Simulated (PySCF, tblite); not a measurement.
**C5H10B2OS: geometry, infrared bands and NMR shifts**

Wanted: the infrared bands and NMR shifts of C5H10B2OS (`CSC1=CCOBCB1`), by calculation.

Programs: tblite 0.8.0 and PySCF 2.14.0, with density-fitted response routines of our own. Each step states its level of theory. These are calculated values for one molecule in the gas phase, unless marked as measured. Atoms are numbered from 0 throughout.

## Step 1: The starting structure

19 atoms, charge 0, multiplicity 1; geometry from: force field or distance geometry start.

Bonds of the start (Å): C0–S1 1.82, S1–C2 1.79, C2–C3 1.35, C3–C4 1.45, C4–O5 1.33, O5–B6 1.42, B6–C7 1.60, C7–B8 1.61, B8–C2 1.55, C0–H9 1.12, C0–H10 1.10, C0–H11 1.12, C3–H12 1.11, C4–H13 1.13, C4–H14 1.14, B6–H15 1.22, C7–H16 1.12, C7–H17 1.11, B8–H18 1.18.

## Step 2: Optimising the geometry with GFN2-xTB

The job: settings as JSON, then the geometry in Å.

```
{"job": {"kind": "relax", "xc": "GFN2-xTB", "basis": "xTB"}, "charge": 0, "multiplicity": 1}
C      3.237400     0.262300    -0.032500
S      2.197600    -1.190300    -0.380200
C      0.505500    -0.610300    -0.254800
C     -0.473800    -1.504400    -0.480600
C     -1.924300    -1.444800    -0.465900
O     -2.606300    -0.707200     0.405600
B     -2.088900     0.503800     0.934400
C     -1.153800     1.615200     0.270200
B      0.265700     0.889600     0.076300
H      3.026500     0.964200    -0.873800
H      4.297000    -0.038700     0.023700
H      2.869400     0.700600     0.926400
H     -0.063500    -2.514300    -0.682300
H     -2.279500    -2.511200    -0.380400
H     -2.237100    -1.152900    -1.519800
H     -2.126000     0.671200     2.139400
H     -1.071000     2.470200     0.984600
H     -1.571300     1.987400    -0.683400
H      1.186600     1.618800    -0.014600
```

Command:

```
$ OMP_NUM_THREADS=1 python probes_run.py task.json out
```

One launch serves the whole session: the jobs run in the order shown.

Log:

```text
step      E/eV     max force
  0    -695.01922    4.195
  1    -695.43170    1.203
  2    -695.54447    0.999
  3    -695.65341    0.966
  4    -695.71631    0.801
  5    -695.78215    0.518
  6    -695.82601    0.497
  7    -695.86952    0.483
  8    -695.90499    0.429
  9    -695.94240    0.427
 10    -695.97565    0.431
 11    -696.00249    0.321
 12    -696.02483    0.318
 13    -696.04665    0.353
 14    -696.06805    0.282
 15    -696.08395    0.296
 16    -696.09420    0.215
 17    -696.10354    0.220
 18    -696.11384    0.255
 19    -696.12293    0.209
 20    -696.12944    0.180
 21    -696.13435    0.152
 22    -696.13948    0.167
 23    -696.14535    0.184
 24    -696.15090    0.209
 25    -696.15562    0.148
 26    -696.16004    0.156
 27    -696.16453    0.135
 28    -696.16851    0.177
 29    -696.17166    0.159
 30    -696.17449    0.159
 31    -696.17743    0.160
 32    -696.18029    0.131
 33    -696.18262    0.133
 34    -696.18471    0.127
 35    -696.18702    0.157
 36    -696.18989    0.150
 37    -696.19255    0.125
 38    -696.19464    0.108
 39    -696.19647    0.116
 40    -696.19850    0.146
 41    -696.20060    0.146
 42    -696.20233    0.098
 43    -696.20353    0.073
 44    -696.20459    0.083
 45    -696.20590    0.133
 46    -696.20759    0.133
 47    -696.20939    0.118
 48    -696.21099    0.107
 49    -696.21236    0.080
 50    -696.21365    0.102
 51    -696.21501    0.086
 52    -696.21665    0.124
 53    -696.21846    0.124
 54    -696.22036    0.110
 55    -696.22221    0.102
 56    -696.22412    0.114
 57    -696.22579    0.110
 58    -696.22735    0.099
 59    -696.22830    0.083
 60    -696.22943    0.070
 61    -696.23094    0.091
 62    -696.23292    0.114
 63    -696.23501    0.101
 64    -696.23716    0.107
 65    -696.23962    0.123
 66    -696.24261    0.135
 67    -696.24525    0.130
 68    -696.24706    0.155
 69    -696.24865    0.079
 70    -696.24991    0.075
 71    -696.25107    0.115
 72    -696.25294    0.134
 73    -696.25468    0.098
 74    -696.25585    0.081
 75    -696.25679    0.078
 76    -696.25757    0.085
 77    -696.25829    0.101
 78    -696.25905    0.064
 79    -696.26007    0.068
 80    -696.26138    0.098
 81    -696.26244    0.108
 82    -696.26362    0.089
 83    -696.26457    0.072
 84    -696.26534    0.055
 85    -696.26597    0.074
 86    -696.26647    0.071
 87    -696.26686    0.059
 88    -696.26717    0.043
 89    -696.26746    0.036
 90    -696.26773    0.033
 91    -696.26787    0.031
 92    -696.26802    0.027
 93    -696.26818    0.035
 94    -696.26838    0.032
 95    -696.26855    0.029
 96    -696.26868    0.025
 97    -696.26878    0.024
 98    -696.26892    0.031
 99    -696.26912    0.035
100    -696.26933    0.032
101    -696.26953    0.033
102    -696.26972    0.030
103    -696.27000    0.048
104    -696.27045    0.064
105    -696.27103    0.061
106    -696.27148    0.043
107    -696.27179    0.039
108    -696.27206    0.042
109    -696.27237    0.049
110    -696.27270    0.052
111    -696.27306    0.042
112    -696.27341    0.033
113    -696.27374    0.043
114    -696.27401    0.051
115    -696.27443    0.046
116    -696.27478    0.044
117    -696.27510    0.034
118    -696.27530    0.048
119    -696.27547    0.028
120    -696.27559    0.025
121    -696.27573    0.026
122    -696.27587    0.028
123    -696.27604    0.030
124    -696.27621    0.029
125    -696.27644    0.031
126    -696.27680    0.047
127    -696.27733    0.056
128    -696.27797    0.061
129    -696.27866    0.050
130    -696.27940    0.056
131    -696.28024    0.080
132    -696.28013    0.137
133    -696.28177    0.107
134    -696.28256    0.042
135    -696.28333    0.031
136    -696.28415    0.068
137    -696.28452    0.044
138    -696.28485    0.040
139    -696.28531    0.037
140    -696.28553    0.037
141    -696.28588    0.038
142    -696.28640    0.033
143    -696.28668    0.036
144    -696.28698    0.026
145    -696.28715    0.029
146    -696.28725    0.026
147    -696.28731    0.023
148    -696.28736    0.013
149    -696.28741    0.008
```

Hardware: 1 thread of Arm Neoverse N1, shared host.

Along the way: (not every step is listed)

| step | energy from step 0 (eV) | largest force (eV/Å) |
| --- | --- | --- |
| 0 | 0.0000 | 4.1954 |
| 1 | -0.4125 | 1.2030 |
| 2 | -0.5253 | 0.9989 |
| 3 | -0.6342 | 0.9658 |
| 4 | -0.6971 | 0.8007 |
| 5 | -0.7629 | 0.5179 |
| 6 | -0.8068 | 0.4968 |
| 7 | -0.8503 | 0.4829 |
| 8 | -0.8858 | 0.4292 |
| 21 | -1.1151 | 0.1521 |
| 34 | -1.1655 | 0.1268 |
| 47 | -1.1902 | 0.1185 |
| 60 | -1.2102 | 0.0696 |
| 73 | -1.2355 | 0.0982 |
| 86 | -1.2473 | 0.0705 |
| 99 | -1.2499 | 0.0353 |
| 112 | -1.2542 | 0.0326 |
| 125 | -1.2572 | 0.0308 |
| 138 | -1.2656 | 0.0400 |
| 144 | -1.2678 | 0.0256 |
| 145 | -1.2679 | 0.0286 |
| 146 | -1.2680 | 0.0255 |
| 147 | -1.2681 | 0.0233 |
| 148 | -1.2681 | 0.0128 |
| 149 | -1.2682 | 0.0084 |

Close pairs (by a distance rule), those that changed most:

| bond | before (Å) | after (Å) | change (Å) |
| --- | --- | --- | --- |
| O5–B6 | 1.419 | 1.323 | -0.096 |
| C4–O5 | 1.330 | 1.415 | +0.085 |
| C7–B8 | 1.606 | 1.555 | -0.051 |
| C3–C4 | 1.452 | 1.499 | +0.048 |
| B6–H15 | 1.217 | 1.172 | -0.045 |
| C4–H14 | 1.137 | 1.102 | -0.036 |
| C4–H13 | 1.127 | 1.096 | -0.032 |
| C0–H11 | 1.117 | 1.085 | -0.031 |

The final coordinates are the input of the step that follows.

## Step 3: Vibrational analysis with GFN2-xTB

The job: settings as JSON, then the geometry in Å.

```
{"job": {"kind": "ir", "xc": "GFN2-xTB", "basis": "xTB"}, "charge": 0, "multiplicity": 1}
C      3.207487     0.314352    -0.257875
S      2.239448    -1.225024    -0.221752
C      0.558198    -0.632146    -0.095667
C     -0.371121    -1.519947    -0.488351
C     -1.860744    -1.351146    -0.463306
O     -2.413566    -0.645356     0.631532
B     -2.125584     0.602110     0.963816
C     -1.055602     1.476009     0.147256
B      0.267820     0.755708     0.529789
H      2.732639     1.022453    -0.928898
H      4.189672     0.042211    -0.631749
H      3.293497     0.729930     0.741107
H     -0.051073    -2.488552    -0.853726
H     -2.329773    -2.341338    -0.451844
H     -2.169493    -0.842435    -1.390271
H     -2.696330     1.017490     1.899052
H     -1.098418     2.526690     0.419214
H     -1.301769     1.373124    -0.910544
H      0.974907     1.195118     1.354755
```

Log:

```text
mode    cm-1     km/mol
  1      44.0      4.99
  2      75.6      0.83
  3     129.8      0.80
  4     148.1      1.58
  5     183.0      3.19
  6     239.5      0.73
  7     277.9      0.71
  8     289.9      0.54
  9     297.4      1.14
 10     373.3      2.66
 11     406.2      6.34
 12     477.3      5.72
 13     597.5     14.53
 14     684.8      4.65
 15     698.0      5.50
 16     730.7      6.79
 17     753.6     53.27
 18     803.8     27.58
 19     838.7      7.67
 20     871.1     23.39
 21     912.9     70.45
 22     923.5     52.86
 23     937.4      0.90
 24     954.8      3.05
 25     957.1      6.01
 26     977.0     32.52
 27    1036.4     25.04
 28    1056.3     49.81
 29    1080.8    235.88
 30    1118.8     10.58
 31    1183.8     51.63
 32    1208.0      8.12
 33    1291.7     91.27
 34    1310.2     10.28
 35    1317.1      5.15
 36    1361.0    121.82
 37    1443.7      8.16
 38    1444.8      6.70
 39    1453.4      6.86
 40    1475.5      0.19
 41    1603.2     32.07
 42    2621.2    129.29
 43    2626.0    170.12
 44    2841.0     28.54
 45    2934.5     27.25
 46    2971.3     24.29
 47    3033.3     45.29
 48    3034.8      7.88
 49    3039.7     25.02
 50    3042.6      7.22
 51    3055.2      6.20
```

Which atoms move in the most intense modes:

| cm⁻¹ | km/mol | atoms |
| --- | --- | --- |
| 754 | 53.3 | H15 24 %, B8 22 %, H18 18 %, B6 18 % |
| 913 | 70.5 | C2 34 %, C4 19 % |
| 924 | 52.9 | B8 15 %, C7 11 % |
| 1081 | 235.9 | H16 23 %, C7 22 %, B8 13 % |
| 1292 | 91.3 | H13 34 %, B6 29 %, C4 13 %, O5 13 % |
| 1361 | 121.8 | H13 33 %, O5 23 %, B6 23 % |
| 2621 | 129.3 | H15 61 %, H18 31 % |
| 2626 | 170.1 | H18 61 %, H15 31 % |

## Step 4: NMR shieldings: PBE0/pcSseg-1

The job, as its differences from that of step 3:

```diff
@@ -1,2 +1,2 @@
-{"job": {"kind": "ir", "xc": "GFN2-xTB", "basis": "xTB"}, "charge": 0, "multiplicity": 1}
+{"job": {"kind": "nmr", "xc": "PBE0", "basis": "pcSseg-1"}, "charge": 0, "multiplicity": 1}
 C      3.207487     0.314352    -0.257875
```

Method: GIAO PBE0/pcSseg-1 NMR shielding, non-relativistic, gas phase.

Log:

```text
coarse grid: 16512 points
cycle   1  E = -718.9487621412  dE =  1.172e+00  |g| = 6.254e-01  |ddm| = 3.993e+00
cycle   2  E = -718.8827331911  dE =  6.603e-02  |g| = 8.807e-01  |ddm| = 1.220e+00
cycle   3  E = -719.0290005571  dE = -1.463e-01  |g| = 1.274e-01  |ddm| = 7.768e-01
cycle   4  E = -719.0320136934  dE = -3.013e-03  |g| = 4.004e-02  |ddm| = 1.250e-01
cycle   5  E = -719.0323764782  dE = -3.628e-04  |g| = 8.598e-03  |ddm| = 3.977e-02
cycle   6  E = -719.0323940602  dE = -1.758e-05  |g| = 3.341e-03  |ddm| = 1.495e-02
cycle   7  E = -719.0323965088  dE = -2.449e-06  |g| = 1.238e-03  |ddm| = 4.833e-03
final grid: 155136 points
cycle   8  E = -719.0965949987  dE = -5.294e-05  |g| = 1.355e-02  |ddm| = 4.257e-02
cycle   9  E = -719.0965489188  dE =  4.608e-05  |g| = 2.037e-02  |ddm| = 2.615e-02
cycle  10  E = -719.0966346937  dE = -8.577e-05  |g| = 1.969e-03  |ddm| = 1.657e-02
cycle  11  E = -719.0966355086  dE = -8.150e-07  |g| = 3.849e-04  |ddm| = 1.899e-03
cycle  12  E = -719.0966355398  dE = -3.120e-08  |g| = 1.555e-04  |ddm| = 5.719e-04
cycle  13  E = -719.0966355451  dE = -5.260e-09  |g| = 6.837e-05  |ddm| = 2.016e-04
cycle  14  E = -719.0966355463  dE = -1.171e-09  |g| = 1.487e-05  |ddm| = 8.713e-05
cycle  15  E = -719.0966355463  dE = -5.230e-11  |g| = 2.623e-06  |ddm| = 1.764e-05
converged SCF energy = -719.0966355463

GIAO shielding tensors (ppm)
atom      isotropic    diamagn.    paramagn.     s11        s22        s33       span
  0 C      165.276     252.001     -86.724    147.162    163.013    185.654     38.493
  1 S      446.587    1056.653    -610.066    251.617    379.166    708.977    457.360
  2 C       23.988     261.769    -237.781    -75.939      4.302    143.602    219.541
  3 C       41.681     256.688    -215.007    -60.537     49.100    136.480    197.017
  4 C      115.569     245.422    -129.852     93.442    100.436    152.830     59.387
  5 O      105.988     392.086    -286.098    -78.751     41.010    355.705    434.456
  6 B       55.661     194.340    -138.679     12.854     51.138    102.991     90.137
  7 C      141.660     258.994    -117.335     69.658    160.854    194.467    124.809
  8 B       30.953     193.795    -162.842    -37.609      4.306    126.161    163.770
  9 H       29.897      31.385      -1.489     25.453     28.557     35.679     10.226
 10 H       29.673      28.199       1.474     24.582     26.965     37.472     12.890
 11 H       28.709      30.373      -1.664     23.867     26.729     35.532     11.665
 12 H       24.871      33.031      -8.160     22.008     22.765     29.841      7.832
 13 H       26.475      27.788      -1.313     21.526     27.227     30.671      9.145
 14 H       26.582      29.782      -3.200     23.533     25.671     30.541      7.008
 15 H       26.340      29.054      -2.714     24.334     25.525     29.162      4.827
 16 H       28.396      31.288      -2.892     26.225     27.195     31.769      5.544
 17 H       29.871      34.104      -4.234     26.621     28.539     34.452      7.830
 18 H       24.539      32.664      -8.125     19.059     24.401     30.158     11.099
```

Run time: 100 s. Hardware: 1 thread of Arm Neoverse N1, shared host; peak memory 0.94 GiB.

Shifts follow as δ = σ(reference) − σ, with reference shieldings (ppm) from runs at the same level and on the same kind of geometry: 1H TMS 31.72, 13C TMS 186.9, 17O H2O 336.1, 11B BF3·OEt2 100.1, 33S CS2 504. The references are single molecules in the gas phase, so shifts against H2O, NH3, PH3, H3PO4 or CFCl3 are not on the usual liquid scales and can be off by tens of ppm. Atoms listed in one row are averaged.

| atoms | environment | σ (ppm) | δ (ppm) | δ scaled to CDCl3 |
| --- | --- | --- | --- | --- |
| C2 | fully substituted alkene carbon | 24.0 | 162.9 | 152.7 |
| C3 | alkene CH | 41.7 | 145.2 | 139.8 |
| C4 | allylic sp3 CH2 bonded to O | 115.6 | 71.4 | 67.7 |
| C7 | sp3 CH2 bonded to 2 B | 141.7 | 45.3 | 42.3 |
| C0 | methyl carbon bonded to S | 165.3 | 21.6 | 14.8 |
| H18 | hydrogen on a boron bonded to 2 C, in a 7-membered ring | 24.54 | 7.18 | – |
| H12 | hydrogen on an alkene CH | 24.87 | 6.85 | 6.56 |
| H15 | hydrogen on a boron bonded to C, O, in a 7-membered ring | 26.34 | 5.38 | – |
| H13, H14 | hydrogen on an allylic sp3 CH2 bonded to O | 26.53 | 5.19 | 5.00 |
| H16, H17 | hydrogen on an sp3 CH2 bonded to 2 B | 29.13 | 2.58 | 2.54 |
| H9, H10, H11 | hydrogen on a methyl carbon bonded to S | 29.43 | 2.29 | 2.26 |
| S1 | sulfide sulfur | 447 | 57 | – |
| O5 | oxygen bonded to C, B, in a 7-membered ring | 106.0 | 230.1 | – |
| B8 | boron bonded to 2 C, H, in a 7-membered ring | 31.0 | 69.1 | – |
| B6 | boron bonded to C, O, H, in a 7-membered ring | 55.7 | 44.4 | – |

The scaled column applies a straight-line fit of computed shieldings to shifts measured in CDCl3, with any fitted terms for Cl, Br or S neighbours (root-mean-square error 0.16 ppm for H, 1.9 ppm for C).

The run also stored atomic charges by several schemes (e):

| atoms | Mulliken | IAO | Hirshfeld | ESP fit |
| --- | --- | --- | --- | --- |
| C0 | -0.40 | -0.50 | -0.12 | -0.49 |
| S1 | 0.04 | 0.13 | 0.00 | -0.13 |
| C2 | -0.47 | -0.21 | -0.09 | -0.23 |
| C3 | -0.15 | -0.15 | -0.05 | -0.16 |
| C4 | 0.12 | -0.07 | 0.02 | 0.26 |
| O5 | -0.46 | -0.34 | -0.15 | -0.49 |
| B6 | 0.37 | 0.28 | 0.19 | 0.62 |
| C7 | -0.63 | -0.56 | -0.21 | -0.82 |
| B8 | 0.41 | 0.12 | 0.13 | 0.57 |

Mayer bond orders: C0–S1 1.00, S1–C2 1.05, C2–C3 1.79, C3–C4 1.07, C4–O5 0.88, O5–B6 1.26, B6–C7 0.92, C7–B8 1.04, B8–C2 0.90.

Ring of atoms C2, C3, C4, O5, B6, C7, B8: NICS(0) -0.7, NICS(1) -2.5, NICS(1)zz -0.2 ppm (means of both faces; NICS(1) differs between them: -4.7 and -0.4).

The two faces differ (NICS(1)zz -3.9 and 3.4 ppm).

The fields below are evaluated on a grid from the run's orbitals.

Frontier orbitals at PBE0/pcSseg-1, with the share of their density that lies nearest to each atom:

| orbital | energy (eV) | lies on |
| --- | --- | --- |
| HOMO | -6.13 | S1 60 %; C3 16 %; C2 7 % |
| LUMO | -2.00 | B8 32 %; C3 17 %; C2 8 % |

ELF in a plane through or near 8 of the atoms.

Values, 10 rows by 14 columns:
```
0.00 0.00 0.00 0.00 0.00 0.00 0.00 0.00 0.00 0.00 0.00 0.00 0.00 0.00
0.00 0.00 0.00 0.00 0.00 0.00 0.00 0.00 0.00 0.00 0.00 0.00 0.00 0.00
0.00 0.00 0.00 0.00 0.00 0.01 0.01 0.73 0.77 0.01 0.05 0.00 0.00 0.00
0.00 0.00 0.00 0.04 0.01 0.37 0.45 0.57 0.66 0.36 0.42 0.01 0.00 0.00
0.00 0.00 0.06 0.53 0.54 0.04 0.05 0.73 0.73 0.25 0.27 0.00 0.00 0.00
0.00 0.02 0.98 0.85 0.51 0.17 0.76 0.42 0.06 0.70 0.66 0.03 0.00 0.00
0.00 0.00 0.82 0.19 0.69 0.44 0.49 0.19 0.93 0.29 0.12 0.00 0.00 0.00
0.00 0.00 0.00 0.06 0.89 0.90 0.05 0.99 0.14 0.99 0.97 0.00 0.00 0.00
0.00 0.00 0.00 0.00 0.12 0.11 0.02 0.92 0.03 0.05 0.01 0.00 0.00 0.00
0.00 0.00 0.00 0.00 0.00 0.00 0.00 0.00 0.00 0.00 0.00 0.00 0.00 0.00
```
The map spans 13.6 Å across and 10.4 Å up, centred on the molecule. Atoms in the plane (x, y in Å): C0 (-3.2, -0.1), C2 (-0.5, -0.7), C3 (0.5, -1.6), C4 (2.0, -1.3), B8 (-0.3, 0.9), H10 (-4.2, -0.5), H12 (0.3, -2.6), H13 (2.5, -2.1).

On the surface of density 0.002 e/bohr³ the electrostatic potential runs from -1.08 V near O5 to 1.08 V near H14.

## Step 5: Results

```
                                                              quantity                                   value
                             strongest single infrared mode (GFN2-xTB)                   1081 cm⁻¹, 236 km/mol
                                          zero-point energy (GFN2-xTB)                           90.3 kcal/mol
                                13C shifts against TMS (PBE0/pcSseg-1)      162.9, 145.2, 71.4, 45.3, 21.6 ppm
1H shifts against TMS (PBE0/pcSseg-1, means over atoms taken as alike)  7.18, 6.85, 5.38, 5.19, 2.58, 2.29 ppm
                                33S shifts against CS2 (PBE0/pcSseg-1)                                  57 ppm
                                17O shifts against H2O (PBE0/pcSseg-1)                               230.1 ppm
                           11B shifts against BF3·OEt2 (PBE0/pcSseg-1)                          69.1, 44.4 ppm
                                 surface potential, least and greatest                      -1.08 V and 1.08 V
```

**Reading.** The optimisation took 149 steps and gained 1.268 eV; among the close pairs (by a distance rule), O5–B6 changed most, from 1.419 to 1.323 Å. All 51 modes are real, so the xTB geometry is a minimum. The strongest single mode, at 1081 cm⁻¹, is spread over many atoms; the largest shares are those of H16, C7. Unscaled tight-binding wavenumbers are off by several per cent, some by more. Its intensities can rank the bands wrongly. At PBE0/pcSseg-1: The largest span, 457 ppm, is at S1, where the paramagnetic term is -610 ppm. By nearest atom (PBE0/pcSseg-1), the HOMO sits on S1 60 %; C3 16 % and the LUMO on B8 32 %; C3 17 %.
